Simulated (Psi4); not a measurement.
# HF/STO-3G run of As2 (SMILES [As]#[As])

Aim: the vertical electron affinity of As2 at HF/STO-3G, from 2 runs. 

The results are computed with Psi4 1.11.

## (1) The molecule

As2 has 2 atoms, charge 0, and is taken as a singlet. As SMILES, `[As]#[As]`. The coordinates come from a PBE0-D4/def2-TZVP relaxation.

Bond lengths: As1–As2 2.089 Å.

## (2) Energy and gradient at HF/STO-3G

File as2.in:

```
memory 2.2 GB

molecule {
  As     0.000000     0.000000     0.002480
  As     0.000000     0.000000     2.091490
  symmetry c1
  no_reorient
  no_com
}

set basis STO-3G
set puream true
set e_convergence 1e-09
set d_convergence 1e-08
set scf_type pk

energy_value, wavefunction = gradient('scf', return_wfn=True)
```

Run with:

```
$ psi4 -i as2.in -o as2.out -n 1
```

as2.out:

```text
[...]
  Running in c1 symmetry.
[...]
  Nuclear repulsion =  275.859848645832244
[...]
  Multiplicity = 1
[...]
  Nalpha       = 33
  Nbeta        = 33
[...]
    Number of basis functions: 36
[...]
   @RHF iter   1: -4418.51011576869496   -5.22921e+00   1.17572e-02 ADIIS/DIIS
[...]
   @RHF iter   7: -4418.55157538297408   -9.09495e-13   3.09728e-09 DIIS
[...]
    Orbital Energies [Eh]
    ---------------------
    Doubly Occupied:
       1A   -427.511810     2A   -427.511804     3A    -54.391234
       4A    -54.390232     5A    -49.288174     6A    -49.288174
       7A    -49.288148     8A    -49.288148     9A    -49.287654
      10A    -49.287605    11A     -7.267191    12A     -7.267154
      13A     -5.204277    14A     -5.203402    15A     -5.202649
      16A     -5.202649    17A     -5.201757    18A     -5.201757
      19A     -1.082634    20A     -1.077203    21A     -1.077203
      22A     -1.077190    23A     -1.077190    24A     -1.076970
      25A     -1.076970    26A     -1.076819    27A     -1.076819
      28A     -1.075056    29A     -0.745678    30A     -0.457933
      31A     -0.255219    32A     -0.227791    33A     -0.227791
[...]
  @RHF Final Energy: -4418.55157538297408
   => Energetics <=
    Nuclear Repulsion Energy =            275.8598486458322441
    One-Electron Energy =               -6752.8782780716601337
    Two-Electron Energy =                2058.4668540428529013
    Total Energy =                      -4418.5515753829749883
[...]
 Multipole Moments:
 ------------------------------------------------------------------------------------
     Multipole            Electronic (a.u.)      Nuclear  (a.u.)        Total (a.u.)
 ------------------------------------------------------------------------------------
 L = 1.  Multiply by 2.5417464519 to convert [e a0] to [Debye]
 Dipole X            :          0.0000000            0.0000000            0.0000000
 Dipole Y            :         -0.0000000            0.0000000           -0.0000000
 Dipole Z            :       -130.5819839          130.5819839           -0.0000000
 Magnitude           :                                                    0.0000000
[...]
  -Total Gradient:
     Atom            X                  Y                   Z
    ------   -----------------  -----------------  -----------------
       1       -0.000000000000    -0.000000000000    -0.083218614185
       2        0.000000000000     0.000000000000     0.083218614535
[...]
```

It took 2.3 s on 1 thread of AMD EPYC 7R43 (Zen 3), shared host; peak memory 0.19 GiB.

## (3) The doublet anion

File as2.xyz:

```xyz
2
As2
As     0.000000     0.000000     0.002480
As     0.000000     0.000000     2.091490
```

File job.py:

```python
import psi4

psi4.set_memory('2200 MB')
psi4.set_num_threads(1)
psi4.set_output_file('psi4.out', False)

with open('as2.xyz') as f:
    atoms = ''.join(f.readlines()[2:])
m = psi4.geometry('-1 2\n' + atoms + 'symmetry c1')

options = {'basis': 'STO-3G', 'reference': 'uhf', 'puream': True, 'e_convergence': 1e-09, 'd_convergence': 1e-08, 'scf_type': 'pk', 'maxiter': 100}
psi4.set_options(options)

e_tot, wfn = psi4.gradient("hf", return_wfn=True)
psi4.oeprop(wfn, "WIBERG_LOWDIN_INDICES", "DIPOLE", "QUADRUPOLE", title="HF")
print('gradient / Eh bohr^-1')
print(e_tot.np.round(6))
print(f'energy = {wfn.energy():.10f} Eh')
```

Run with:

```
$ python job.py
```

psi4.out (excerpt; [...] marks lines left out):

```text
[...]
  Running in c1 symmetry.
[...]
  Nuclear repulsion =  275.859848645832244
[...]
  Multiplicity = 2
[...]
  Nalpha       = 34
  Nbeta        = 33
[...]
    Number of basis functions: 36
[...]
   @UHF iter   1: -4418.34888913490795   -5.06798e+00   1.11200e-02 ADIIS/DIIS
[...]
   @UHF iter   7: -4418.38792666702102   -7.27596e-12   7.59571e-09 DIIS
[...]
   @S^2 Observed:                7.511175671E-01
[...]
  @UHF Final Energy: -4418.38792666702102
   => Energetics <=
    Nuclear Repulsion Energy =            275.8598486458322441
    One-Electron Energy =               -6777.1096621167898775
    Two-Electron Energy =                2082.8618868039366134
    Total Energy =                      -4418.3879266670210200
  UHF NO Occupations:
  HONO-2 :   32  A 1.9999998
  HONO-1 :   33  A 1.9994412
[...]
  -Total Gradient:
     Atom            X                  Y                   Z
    ------   -----------------  -----------------  -----------------
       1       -0.000000000000     0.000000000000    -0.023618977504
       2        0.000000000000    -0.000000000000     0.023618977504
[...]
 Multipole Moments:
 ------------------------------------------------------------------------------------
     Multipole            Electronic (a.u.)      Nuclear  (a.u.)        Total (a.u.)
 ------------------------------------------------------------------------------------
 L = 1.  Multiply by 2.5417464519 to convert [e a0] to [Debye]
 Dipole X            :          0.0000000            0.0000000            0.0000000
 Dipole Y            :         -0.0000000            0.0000000           -0.0000000
 Dipole Z            :          0.0000000            0.0000000            0.0000000
 Magnitude           :                                                    0.0000000
 L = 2.  Multiply by 1.3450342976 to convert [e a0^2] to [Debye ang]
 Quadrupole XX       :        -25.4483468            0.0000000          -25.4483468
 Quadrupole XY       :          0.4954335            0.0000000            0.4954335
[...]
```

Standard output:

```text
gradient / Eh bohr^-1
[[-0.        0.       -0.023619]
 [ 0.       -0.        0.023619]]
energy = -4418.3879266670 Eh
```

Wall time 2.1 s (1 thread of AMD EPYC 7R43 (Zen 3), shared host); peak memory 0.19 GiB.

## (4) Outcome

At HF/STO-3G:

| quantity | value |
| --- | --- |
| singlet As2: total energy | -4418.55158 Eh |
| singlet As2: dipole moment | 0.00 D |
| singlet As2: HOMO energy | -6.20 eV |
| singlet As2: LUMO energy | 4.47 eV |
| singlet As2: HOMO–LUMO gap | 10.67 eV |
| singlet As2: largest force on an atom | 4.279 eV/Å |
| doublet anion: total energy | -4418.38793 Eh |
| doublet anion: HOMO energy (highest over α and β) | 4.43 eV |
| doublet anion: LUMO energy (lowest over α and β) | 12.40 eV |
| doublet anion: ⟨S²⟩ | 0.751 |
| doublet anion: largest force on an atom | 1.215 eV/Å |
| vertical electron affinity (to the doublet anion) | -4.453 eV |

In words: The anion lies 4.45 eV (430 kJ/mol) above the neutral: the electron isn't bound at this level, and such a value depends on the basis. Without diffuse functions anions come out too high. Hartree–Fock misses the correlation that binds many anions. The largest force (singlet As2) is 4.28 eV/Å: the shape isn't a stationary point for this species at this level. In a minimal basis such a difference can be off by several eV, whatever the method. The HOMO (doublet anion) lies at positive energy, 4.43 eV: the electron is unbound at this level or held by a compact basis; values depend on the basis.
